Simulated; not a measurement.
# ZnH4O3: what a guessed cell relaxes into, part 3 of 3

Where does this trial cell of ZnH4O3 go when cell and atoms are let free?

DFT PBE, scalar-relativistic, plane waves, PAW. The steps go on from the part before.

## 6. Full relaxation

The end of the coarse run is made exact in the group found at a tolerance of 0.06 Å and reduced to its primitive cell.

Contents of input.yaml:

```yaml
crystal:
  lattice:
    - [4.0196462403, 0.0, 0.0]
    - [0.0, 4.0196462403, 0.0]
    - [0.0, 0.0, 4.0196462403]
  atoms:
    - { symbol: Zn, position: [0.0, 0.0, 0.0] }
    - { symbol: H, position: [0.2421715877, 0.2421715877, 0.2421715877] }
    - { symbol: H, position: [0.2421715877, 0.7578284123, 0.7578284123] }
    - { symbol: H, position: [0.7578284123, 0.7578284123, 0.2421715877] }
    - { symbol: H, position: [0.7578284123, 0.2421715877, 0.7578284123] }
    - { symbol: O, position: [0.5, 0.0, 0.0] }
    - { symbol: O, position: [0.0, 0.5, 0.0] }
    - { symbol: O, position: [0.0, 0.0, 0.5] }
basis:
  ecutwfc: 420
kpoints:
  mp_grid: { grid: [10, 10, 10] }
hamiltonian:
  xc: pbe
scf:
  occupations: { method: gaussian, width: 0.1 }
output:
  forces: true
  stress: true
  eigenvalues: true
  write_density: true
  write_potential: true
  elf: true
  volumetric_format: npy
relax:
  adjacent_minimum: "off"
  f_tol: 0.01
  max_steps: 80
  cell: { stress_tol: 0.05 }
```

Run with:

```console
$ dft run input.yaml --threads 1 --pin off --max-ram 2048MiB --backend cpu --events-out ev --progress --plain --runs-dir out
```

What it wrote:

```text
Warning: RAYON_NUM_THREADS=1 ignored (pool sized by the plan → 1); use --threads N
Engine: dft, aarch64-unknown-linux-gnu
Pseudopotentials: kind: paw
Pseudopotential: Zn, paw, valence charge 12, recommended cutoff 420 eV (normal), Zn.paw
Pseudopotential: H, paw, valence charge 1, recommended cutoff 420 eV (normal), H.paw
Pseudopotential: O, paw, valence charge 6, recommended cutoff 420 eV (normal), O.paw
Functional definition: PBE
  parameter kappa = 0.804
  parameter beta = 0.06672455060314922
  exchange = pbe_x(kappa = kappa, mu = beta*pi^2/3)
  correlation = pbe_c(beta = beta)
Crystal: 8 atoms, lattice volume = 64.948 Å³
Basis set: ecut = 420 eV, 1309 PW (Γ), exchange–correlation on 54×54×54 points (8 copies of the dense FFT grid, shifted against one another)
Bands: 25, of which v1, the nominal top of the filled ones, is band 17 counted from 1 (16 counted from 0)
Symmetry: 24 space group operations
Space group: P-43m (ITA 215), of the structure as read, at distance tolerance 4.0e-5 Å
k-points: 56 of 1000 (time reversal used)
Non-local potential: Zn, projectors of the file, l = 0: 2, l = 1: 2, l = 2: 3, l = 3: 1
Non-local potential: H, projectors of the file, l = 0: 2, l = 1: 1
Non-local potential: O, projectors of the file, l = 0: 2, l = 1: 2, l = 2: 1
PAW form: soft (Blöchl's): semilocal exchange-correlation on the pseudo side does not see the compensation charge
PAW one-centre angular grid: Zn, 590 points (default); XC on 64 Gauss nodes
PAW one-centre angular grid: H, 110 points (default); XC on 64 Gauss nodes
PAW one-centre angular grid: O, 110 points (default); XC on 64 Gauss nodes
Initial density: superposition of atomic densities (neutral atoms: chi_scale 0, normalization atom), corrected by the library's trained network
Initial wavefunctions: pseudopotential atomic-orbital guess
Functional: x = pbe(κ = 0.804, μ = 0.2195149727645171), c = pbe(β = 0.06672455060314922)
SCF iter   1: F=—  HF=-5074.890735 eV  |F-HF|=—  |Δ(HF+E_count)|=         —  Δρ=8.92e-3  dr2=2.90e-2  ethr=1.77e-3  ⟨swp⟩=5.8  Hψ=6630  notcnv=0  defer=17
preconditioner: auto → Resta (q_TF=auto, 2.449 Å⁻¹)  ε∞=4.8  [insulator: Δε(μ)=0.248 eV  Ē_g=13.711 eV  σ=0.100 eV  W_gap=0.75  n_scr=18 (ndim 8)  ℏωp=26.9 eV  f_vac=0.133  D(μ)=0.28/eV (n_scr^D=0)  ε∞_Penn≈4.8]
SCF iter   2: F=—  HF=-5074.890940 eV  |F-HF|=—  |Δ(HF+E_count)|=   2.06e-4  Δρ=2.50e-3  dr2=1.90e-3  ethr=8.52e-5  ⟨swp⟩=2.1  Hψ=2741  notcnv=0  defer=40
SCF iter   3: F=—  HF=-5074.891943 eV  |F-HF|=—  |Δ(HF+E_count)|=   1.00e-3  Δρ=2.10e-3  dr2=1.61e-3  ethr=5.60e-6  ⟨swp⟩=2.0  Hψ=1931  notcnv=0  defer=40
SCF iter   4: F=—  HF=-5074.892568 eV  |F-HF|=—  |Δ(HF+E_count)|=   6.25e-4  Δρ=6.58e-4  dr2=2.38e-4  ethr=4.74e-6  ⟨swp⟩=2.0  Hψ=1917  notcnv=0  defer=40
SCF iter   5: F=—  HF=-5074.892602 eV  |F-HF|=—  |Δ(HF+E_count)|=   3.37e-5  Δρ=2.10e-4  dr2=3.98e-5  ethr=7.00e-7  ⟨swp⟩=2.2  Hψ=2023  notcnv=0  defer=40
SCF iter   6: F=—  HF=-5074.892694 eV  |F-HF|=—  |Δ(HF+E_count)|=   9.21e-5  Δρ=6.22e-5  dr2=2.52e-6  ethr=1.17e-7  ⟨swp⟩=2.0  Hψ=1915  notcnv=0  defer=40
SCF iter   7: F=—  HF=-5074.892699 eV  |F-HF|=—  |Δ(HF+E_count)|=   5.38e-6  Δρ=2.52e-5  dr2=3.73e-7  ethr=7.42e-9  ⟨swp⟩=2.1  Hψ=1897  notcnv=0  defer=40
SCF iter   8: F=-5074.892700 eV  HF=-5074.892700 eV  |F-HF|=9.60e-9  |Δ(HF+E_count)|=   4.28e-7  Δρ=5.93e-6  dr2=2.46e-8  ethr=2.94e-10  ⟨swp⟩=12.2  Hψ=10164  notcnv=0
SCF 1 converged in 8 iterations: F = -5074.892700 eV  dr2 = 2.46e-8
relax step   1: F+E_penalty+E_count = -5074.89269956 eV  Δ(F+E_penalty+E_count) = +0.000e0 eV  max|allowed force component| = 9.886e-3 eV/Å  Δτ_max = 0.0000 Å  P = -0.047 GPa  Ω = 64.948 Å³  (8 SCF iters, dr2 threshold 1.00e-7 eV, accepted)
Initial density: handed on by an earlier stage of this run
Initial wavefunctions: pseudopotential atomic-orbital guess (no wavefunctions were taken with the density)
iter 1 solved again at ethr=7.21e-8 eV; its pass at ethr=3.10e-3 eV (dr2=2.45e-5 eV) is discarded
SCF iter   1: F=—  HF=-5074.892725 eV  |F-HF|=—  |Δ(HF+E_count)|=         —  Δρ=1.39e-5  dr2=6.21e-8  ethr=7.21e-8  ⟨swp⟩=3.0  Hψ=10170  notcnv=0
preconditioner: auto → Resta (q_TF=auto, 2.449 Å⁻¹)  ε∞=4.9  [insulator: Δε(μ)=0.166 eV  Ē_g=13.650 eV  σ=0.100 eV  W_gap=0.69  n_scr=18 (ndim 8)  ℏωp=26.9 eV  f_vac=0.135  D(μ)=0.30/eV (n_scr^D=0)  ε∞_Penn≈4.9]
SCF iter   2: F=—  HF=-5074.892700 eV  |F-HF|=—  |Δ(HF+E_count)|=   2.55e-5  Δρ=6.29e-6  dr2=1.65e-8  ethr=1.83e-10  ⟨swp⟩=2.1  Hψ=2363  notcnv=0
SCF iter   3: F=—  HF=-5074.892700 eV  |F-HF|=—  |Δ(HF+E_count)|=  5.53e-10  Δρ=3.62e-6  dr2=5.42e-9  ethr=4.86e-11  ⟨swp⟩=1.2  Hψ=1495  notcnv=0
SCF iter   4: F=—  HF=-5074.892700 eV  |F-HF|=—  |Δ(HF+E_count)|=   2.72e-9  Δρ=1.13e-6  dr2=1.22e-9  ethr=1.59e-11  ⟨swp⟩=2.8  Hψ=2326  notcnv=0
SCF iter   5: F=—  HF=-5074.892700 eV  |F-HF|=—  |Δ(HF+E_count)|=  2.09e-11  Δρ=1.44e-6  dr2=4.69e-10  ethr=3.59e-12  ⟨swp⟩=2.0  Hψ=2182  notcnv=0
SCF iter   6: F=—  HF=-5074.892700 eV  |F-HF|=—  |Δ(HF+E_count)|=  1.73e-10  Δρ=7.87e-7  dr2=1.51e-10  ethr=1.38e-12  ⟨swp⟩=2.4  Hψ=2050  notcnv=0
SCF iter   7: F=-5074.892700 eV  HF=-5074.892700 eV  |F-HF|=7.28e-12  |Δ(HF+E_count)|=  9.46e-11  Δρ=3.25e-7  dr2=2.24e-11  ethr=1.00e-12  ⟨swp⟩=5.1  Hψ=5408  notcnv=0
SCF 2 converged in 7 iterations: F = -5074.892700 eV  dr2 = 2.24e-11
relax step   2: F+E_penalty+E_count = -5074.89269957 eV  Δ(F+E_penalty+E_count) = -1.059e-8 eV  max|allowed force component| = 9.901e-3 eV/Å  Δτ_max = 0.0000 Å  P = -0.047 GPa  Ω = 64.948 Å³  stress off target by 4.70e-2 GPa  SCF on the basis re-selected at this cell (its energy is not comparable with the rows above)  (7 SCF iters)
basis re-selected at this cell: Δ(F+E_penalty+E_count) = -1.059e-8 eV, ΔP = -0.000 GPa vs the last step (what re-selecting the basis moved, of the pressure what is left beyond the Pulay correction that the steps carried, after the strain that the cell walked since its last selection, with what the two solves' SCF thresholds leave and, on support functions, any second-order correction that the steps lacked; it is no measure of the basis error at this ecutwfc). This SCF's stress stands 4.70e-2 GPa from its target on what of the cell is left free (relax.cell.stress_tol is 5.00e-2 GPa) and its largest allowed force component is 9.90e-3 eV/Å (relax.f_tol is 1.00e-2 eV/Å): within both
SCF converged after 7 iterations
Free energy (F): -5074.892700 eV
Harris-Foulkes:  -5074.892700 eV  (|F-HF|=7.28e-12)
Internal energy: -5074.891181 eV  (E = F + TS)
E sigma→0 (E₀):  -5074.891940 eV
Entropy (-TS):   -0.001519 eV (-0.190 meV/atom)
Fermi energy:    3.324610 eV
--- Per-component energies (eV) ---
  E_band       = -112.985540
  E_kinetic    = 691.662535
  E_local      = -3622.802476  (includes V_loc(G=0)·N_el)
  E_nonlocal   = 767.648838
  E_hartree    = 1464.976147
  E_xc         = -388.534595
  E_vxc        = -373.487601  (∫ρ·V_xc dr)
  E_paw        = -2303.207116  (= ΣΔE_a)
  E_vpaw       = -505.963142  (= ΣTr[D̂ρ^β])
  E_aug_tail   = 0.003869  (compensation charges beyond the density's cutoff)
  E_ewald      = -1684.638383
  E_smearing   = -0.001519  (= −TS)
  E_closure    = 0.000000  (closes the sum)
  Σ components = -5074.892700   (vs F -5074.892700, Δ=0.00e0)
--- Forces (eV/Å), atoms counted from 1 ---
  atom   1  Zn    -0.00000000     0.00000000    -0.00000000
  atom   2  H     -0.00990121    -0.00990121    -0.00990121
  atom   3  H     -0.00990121     0.00990121     0.00990121
  atom   4  H      0.00990121     0.00990121    -0.00990121
  atom   5  H      0.00990121    -0.00990121     0.00990121
  atom   6  O      0.00000000    -0.00000000    -0.00000000
  atom   7  O      0.00000000    -0.00000000     0.00000000
  atom   8  O      0.00000000     0.00000000     0.00000000
  max |Σ_I F_I| component: 1.79e-16 eV/Å
--- Stress (GPa, compression-positive) ---
       -0.047006      -0.000000       0.000000
       -0.000000      -0.047006      -0.000000
        0.000000      -0.000000      -0.047006
  P = ⅓ Tr σ = -0.0470 GPa (-0.470 kbar)
--- Band table (eV; the first three rows and the last of 56) ---
  k-point 0: bands = ["-15.5290", "-13.6314", "-13.6314", "-3.7553", "-3.7553", "-3.7553", "-2.1767", "-2.1767", "-2.1767", "-1.8123", "-1.8123", "1.5686", "1.5686", "1.5686", "1.6359", "1.6359", "1.6359", "2.5735", "7.9684", "7.9684", "7.9684", "8.2255", "14.4854", "14.4854", "16.7779"]
  k-point 1: bands = ["-15.4906", "-13.6664", "-13.6297", "-3.7956", "-3.7577", "-3.7577", "-2.3704", "-2.1569", "-2.1569", "-1.8122", "-1.6147", "1.1758", "1.5084", "1.5084", "1.5409", "1.6626", "1.6626", "3.1331", "7.9043", "7.9795", "7.9795", "8.4295", "14.4164", "14.6326", "16.4396"]
  k-point 2: bands = ["-15.3809", "-13.7675", "-13.6253", "-3.8979", "-3.7644", "-3.7644", "-2.6271", "-2.1039", "-2.1039", "-1.8120", "-1.3660", "0.5910", "1.3888", "1.3888", "1.4684", "1.6918", "1.6918", "4.0106", "7.7576", "8.0051", "8.0051", "8.9727", "14.2074", "15.0415", "15.8273"]
  k-point 55: bands = ["-14.0702", "-14.0702", "-14.0702", "-5.8141", "-3.8951", "-3.8951", "-3.8951", "-3.7058", "-3.7058", "-0.2062", "-0.2062", "-0.2062", "2.5184", "2.5184", "2.5184", "3.2823", "3.2823", "5.1360", "6.2148", "6.2148", "6.2148", "13.1780", "14.0982", "14.0982", "14.0982"]
--- Relaxed structure (1 steps of the walk, 1 accepted, 1 SCFs on fresh bases) ---
  F+E_penalty+E_count = -5074.89269957 eV   max|allowed force component| = 9.901e-3 eV/Å   (the final SCF, on the basis selected at the relaxed cell)
  cell:  # Å, volume = 64.9477 Å³
    - [4.0196462403, 0.0, 0.0]
    - [0.0, 4.0196462403, 0.0]
    - [0.0, 0.0, 4.0196462403]
  atoms:
    - { symbol: Zn, position: [0.0, 0.0, 0.0] }
    - { symbol: H, position: [0.24217158769999997, 0.24217158769999997, 0.24217158769999997] }
    - { symbol: H, position: [0.24217158769999997, 0.7578284122999999, 0.7578284122999999] }
    - { symbol: H, position: [0.7578284122999999, 0.7578284122999999, 0.24217158769999997] }
    - { symbol: H, position: [0.7578284122999999, 0.24217158769999997, 0.7578284122999999] }
    - { symbol: O, position: [0.49999999999999994, 0.0, 0.0] }
    - { symbol: O, position: [0.0, 0.49999999999999994, 0.0] }
    - { symbol: O, position: [0.0, 0.0, 0.49999999999999994] }
```

Run time: 40 s. Hardware: 1 thread of Arm Neoverse N1, shared host; peak memory 0.39 GiB.

Step by step:

```csv
step,energy from step 1 (eV/cell),largest force component (eV/Å),pressure (GPa),volume (Å³)
1,0.0000,0.0099,-0.05,64.95
2,0.0000,0.0099,-0.05,64.95
```

Step 1 is the start. Step 2 repeats the geometry before it on a plane-wave basis chosen anew for that cell, so its energy need not be comparable with the rows above.

|  | before | after | change |
| --- | --- | --- | --- |
| a (Å) | 4.020 | 4.020 | 0.0 % |
| b (Å) | 4.020 | 4.020 | 0.0 % |
| c (Å) | 4.020 | 4.020 | 0.0 % |
| volume (Å³/atom) | 8.12 | 8.12 | 0.0 % |
| shortest distance (Å) | 1.686 | 1.686 | 0.0 % |
| space group (0.01 Å) | P-43m | P-43m | same |

Forces and stress were held to the start's 24 operations: a distortion of lower symmetry was not tested.

Density in a lattice plane of the grid's cell (edges 4.02 and 4.02 Å, at 0.000 of the third edge), which holds Zn and O.

Ten even steps from ' ' (0.02 e/Å³) to '@' (46.25 e/Å³):
```
**==::                ......                ::==
....                                          ..
                                                
                                                
                                                
                                                
                                                
                                                
....                                          ..
......                                      ....
....                                          ..
                                                
                                                
                                                
                                                
                                                
                                                
....                                          ..
**==::                ......                ::==
@@##--..            ..........            ..--##
```
Columns run along the first of these edges and rows up along the second, over one cell in 24 and 20 even steps from the bottom left corner. Atoms in the plane (fractional): Zn at (0.00, 0.00), O at (0.50, 0.00), O at (0.00, 0.50).

ELF in the same plane.

Values, 12 rows by 12 columns:
```
0.01 0.03 0.12 0.20 0.71 0.77 0.69 0.77 0.71 0.20 0.12 0.03
0.10 0.12 0.14 0.16 0.47 0.75 0.80 0.75 0.47 0.16 0.14 0.12
0.22 0.20 0.16 0.12 0.17 0.41 0.54 0.41 0.17 0.12 0.16 0.20
0.76 0.71 0.47 0.17 0.06 0.08 0.12 0.08 0.06 0.17 0.47 0.71
0.63 0.77 0.75 0.41 0.08 0.02 0.02 0.02 0.08 0.41 0.75 0.77
0.31 0.69 0.80 0.54 0.12 0.02 0.01 0.02 0.12 0.54 0.80 0.69
0.63 0.77 0.75 0.41 0.08 0.02 0.02 0.02 0.08 0.41 0.75 0.77
0.76 0.71 0.47 0.17 0.06 0.08 0.12 0.08 0.06 0.17 0.47 0.71
0.22 0.20 0.16 0.12 0.17 0.41 0.54 0.41 0.17 0.12 0.16 0.20
0.10 0.12 0.14 0.16 0.47 0.75 0.80 0.75 0.47 0.16 0.14 0.12
0.01 0.03 0.12 0.20 0.71 0.77 0.69 0.77 0.71 0.20 0.12 0.03
0.01 0.01 0.10 0.22 0.76 0.63 0.31 0.63 0.76 0.22 0.10 0.01
```
Columns run along the first of these edges and rows up along the second, over one cell in 12 and 12 even steps from the bottom left corner. Atoms in the plane (fractional): Zn at (0.00, 0.00), O at (0.50, 0.00), O at (0.00, 0.50).

Both are smooth fields of the valence electrons: close to the nuclei they are not physical.

The highest ELF values outside the cores: 0.98 at H; 0.84 in the shell around O, 0.6 Å from O.

## 7. Results

The summary covers parts 1 to 3. Changes of volume or cell count from the first structure of part 1.

| quantity | value |
| --- | --- |
| symmetry at the end (tolerance 0.05 Å) | space group P-43m (No. 215) |
| conventional cell | a = 4.020 Å, b = 4.020 Å, c = 4.020 Å, α = 90.00°, β = 90.00°, γ = 90.00° |
| volume | 8.12 Å³/atom |
| energy over the elements (uncorrected; H, N, O, F and Cl as molecules) | +0.32 eV/atom |
| gap on the mesh | none (metal) |

The space group P-43m (No. 215) is kept, and the volume per atom shrinks by 20.2 % from the first guess. The formation energy is positive, so the separate elements lie lower. No finished test with a distortion of lower symmetry is shown, so the end may be a saddle point. A spin-polarised run here lost its starting moments, which speaks against magnetism, though one start doesn't rule it out. Other magnetic orders were not searched.
